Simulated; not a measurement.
# Sr2Ru: from a guess to a relaxed structure, part 2 of 2

Aim: relax a trial structure of Sr2Ru and see where it ends.

DFT PBE, scalar-relativistic, plane waves, PAW. The steps go on from the part before.

### 4 Spin check on a coarse mesh

Contents of input.yaml:

```yaml
crystal:
  lattice:
    - [3.8582868149, 0.0, 0.0]
    - [-1.9291434075, 3.3413743968, 0.0]
    - [0.0, 0.0, 8.0978229366]
  atoms:
    - { symbol: Sr, position: [0.3333333333, 0.6666666667, 0.245926167] }
    - { symbol: Sr, position: [0.6666666667, 0.3333333333, 0.754073833] }
    - { symbol: Ru, position: [0.0, 0.0, 0.0], spin: 1.0 }
basis:
  ecutwfc: 420
kpoints:
  mp_grid: { grid: [6, 6, 2] }
hamiltonian:
  xc: pbe
scf:
  occupations: { method: gaussian, width: 0.1 }
  lower_state_search: "off"
output:
  forces: true
  stress: true
  eigenvalues: true
  populations: true
magnetization:
  spin_polarized: true
```

Launch:

```bash
$ dft run input.yaml --threads 1 --pin off --max-ram 2048MiB --backend cpu --events-out ev --progress --plain --runs-dir out
```

The log of the run (excerpt; [...] marks lines left out):

```text
[...]
SCF converged after 18 iterations
Magnetization: 0.1329 μB (18.0665 up, 17.9335 down)
Absolute magnetization: 0.2317 μB (∫|ρ↑−ρ↓|, with the PAW one-centre terms)
Spin contamination: 0.0128 ħ² per cell (⟨S²⟩ above its minimum at these occupations)
Per-site moments (μB) at R_I (Å): [(-0.006543485058702073, 1.2325445302488198), (-0.006543485058702049, 1.2325445302488198), (0.1745804758828834, 1.2325445302488198)]
Free energy (F): -12965.337939 eV
[...]
E sigma→0 (E₀):  -12965.330568 eV
Entropy (-TS):   -0.014742 eV (-4.914 meV/atom)
Fermi energy:    7.864970 eV
[...]
--- Forces (eV/Å), atoms counted from 1 ---
  atom   1  Sr    -0.00000000    -0.00000000     0.00784147
  atom   2  Sr     0.00000000     0.00000000    -0.00784147
  atom   3  Ru    -0.00000000     0.00000000     0.00000000
[...]
--- Stress (GPa, compression-positive) ---
       -0.208790      -0.000000       0.000000
       -0.000000      -0.208790       0.000000
        0.000000       0.000000       0.136017
  P = ⅓ Tr σ = -0.0939 GPa (-0.939 kbar)
--- Band table (eV; the first three rows and the last of 28) ---
  k-point 0 ↑: bands = ["-63.2922", "-33.4188", "-33.4188", "-33.2209", "-27.2009", "-27.1895", "-9.3462", "-9.2016", "-9.0996", "-9.0996", "-9.0806", "-9.0806", "4.2471", "6.1250", "6.6501", "6.9573", "6.9573", "7.1937", "7.1937", "7.6293", "11.2484", "11.3165", "11.3165"]
[...]
--- Löwdin populations: 3 sites ---
  site symbol       q [e]    m [muB]
     0     Sr      8.9777    -0.0111
     1     Sr      8.9777    -0.0111
     2     Ru     17.1817     0.1816
  spilling = 0.023966 (of n_electrons = 36.000000)
```

It took 15 s on 1 thread of Arm Neoverse N1, shared host; peak memory 0.36 GiB.

Per atom:

```
atom  moment in the atom's sphere (μB)  Löwdin electrons
 Sr1                             -0.01              8.98
 Sr2                             -0.01              8.98
 Ru3                              0.17             17.18
```

The Löwdin counts miss 0.86 of the 36 electrons, which the atomic orbitals do not span, so they are no charges.

The same cell is solved with trial moments on Ru. The largest site moment that stays is 0.17 μB and the cell's total 0.13 μB. The workflow keeps spin only above 0.25 μB on a site, so the next run goes without spin.

### 5 Full relaxation

The end of the coarse run is made exact in the group found at a tolerance of 0.06 Å and reduced to its primitive cell.

Contents of input.yaml:

```yaml
crystal:
  lattice:
    - [3.8582868149, 0.0, 0.0]
    - [-1.9291434075, 3.3413743968, 0.0]
    - [0.0, 0.0, 8.0978229366]
  atoms:
    - { symbol: Sr, position: [0.3333333333, 0.6666666667, 0.245926167] }
    - { symbol: Sr, position: [0.6666666667, 0.3333333333, 0.754073833] }
    - { symbol: Ru, position: [0.0, 0.0, 0.0] }
basis:
  ecutwfc: 420
kpoints:
  mp_grid: { grid: [12, 12, 6] }
hamiltonian:
  xc: pbe
scf:
  occupations: { method: gaussian, width: 0.1 }
output:
  forces: true
  stress: true
  eigenvalues: true
relax:
  adjacent_minimum: "off"
  f_tol: 0.01
  max_steps: 80
  cell: { stress_tol: 0.05 }
```

Launch:

```bash
$ dft run input.yaml --threads 1 --pin off --max-ram 2048MiB --backend cpu --events-out ev --progress --plain --runs-dir out
```

The log of the run (excerpt; [...] marks lines left out):

```text
Warning: RAYON_NUM_THREADS=1 ignored (pool sized by the plan → 1); use --threads N
[...]
[... 4 set-up lines as earlier in the session ...]
[...]
Crystal: 3 atoms, lattice volume = 104.397 Å³
Basis set: ecut = 420 eV, 2055 PW (Γ), exchange–correlation on 54×54×120 points (8 copies of the dense FFT grid, shifted against one another)
Bands: 22, of which v1, the nominal top of the filled ones, is band 18 counted from 1 (17 counted from 0)
[... 1 set-up line as earlier in the session ...]
Space group: P-3m1 (ITA 164), of the structure as read, at distance tolerance 4.7e-5 Å
k-points: 100 of 864
[...]
SCF iter   1: F=—  HF=-12965.369265 eV  |F-HF|=—  |Δ(HF+E_count)|=         —  Δρ=6.36e-3  dr2=1.95e-1  ethr=1.77e-3  ⟨swp⟩=7.4  Hψ=12187  notcnv=0
[...]
--- Stress (GPa, compression-positive) ---
        0.034777      -0.000000       0.000000
        0.000000       0.034777       0.000000
        0.000000       0.000000       0.044046
  P = ⅓ Tr σ = 0.0379 GPa (0.379 kbar)
--- Band table (eV; the first three rows and the last of 100) ---
[... band rows left out ...]
[...]
--- Relaxed structure (3 steps of the walk, 3 accepted, 1 SCFs on fresh bases) ---
  F+E_penalty+E_count = -12965.36009100 eV   max|allowed force component| = 8.541e-3 eV/Å   (the final SCF, on the basis selected at the relaxed cell)
  cell:  # Å, volume = 103.0304 Å³
    - [3.867973366166733, 2.8939957429328225e-11, 2.3145706458894054e-33]
    - [-1.9339866831084291, 3.349763196247529, 1.0294168350522499e-33]
    - [4.857851207976853e-33, 5.2994740450656584e-33, 7.9518439059548385]
  atoms:
    - { symbol: Sr, position: [0.33333333333333337, 0.6666666666666669, 0.24873998622802226] }
    - { symbol: Sr, position: [0.6666666666666665, 0.33333333333333337, 0.7512600137719777] }
    - { symbol: Ru, position: [-2.134366264205606e-34, 1.1527771005091204e-34, 0.0] }
```

It took 89 s on 1 thread of Arm Neoverse N1, shared host; peak memory 0.48 GiB.

Step by step:

| step | energy from step 1 (eV/cell) | largest force component (eV/Å) | pressure (GPa) | volume (Å³) |
| --- | --- | --- | --- | --- |
| 1 | 0.0000 | 0.0086 | -0.18 | 104.40 |
| 2 | -0.0034 | 0.0419 | -0.04 | 102.56 |
| 3 | -0.0039 | 0.0086 | 0.04 | 103.03 |
| 4 | -0.0038 | 0.0085 | 0.04 | 103.03 |

Step 1 is the start. Step 4 repeats the geometry before it on a plane-wave basis chosen anew for that cell, so its energy need not be comparable with the rows above.

|  | before | after | change |
| --- | --- | --- | --- |
| a (Å) | 3.858 | 3.868 | +0.3 % |
| b (Å) | 3.858 | 3.868 | +0.3 % |
| c (Å) | 8.098 | 7.952 | -1.8 % |
| volume (Å³/atom) | 34.80 | 34.34 | -1.3 % |
| shortest distance (Å) | 2.988 | 2.983 | -0.2 % |
| space group (0.01 Å) | P-3m1 | P-3m1 | same |

Forces and stress were held to the start's 12 operations: a distortion of lower symmetry was not tested.

### 6 Results

This closing draws on all 2 parts. Changes of volume or cell count from the first structure of part 1.

| quantity | value |
| --- | --- |
| symmetry at the end (tolerance 0.05 Å) | space group P-3m1 (No. 164) |
| conventional cell | a = 3.868 Å, b = 3.868 Å, c = 7.952 Å, α = 90.00°, β = 90.00°, γ = 120.00° |
| volume | 34.34 Å³/atom |
| energy over the elements | +0.59 eV/atom |
| gap on the mesh | none (metal) |

The space group P-3m1 (No. 164) is kept, and the volume per atom shrinks by 18.7 % from the first guess. With a positive formation energy it can't be a ground state. No finished test with a distortion of lower symmetry is shown, so the end may be a saddle point. Other magnetic orders were not searched.
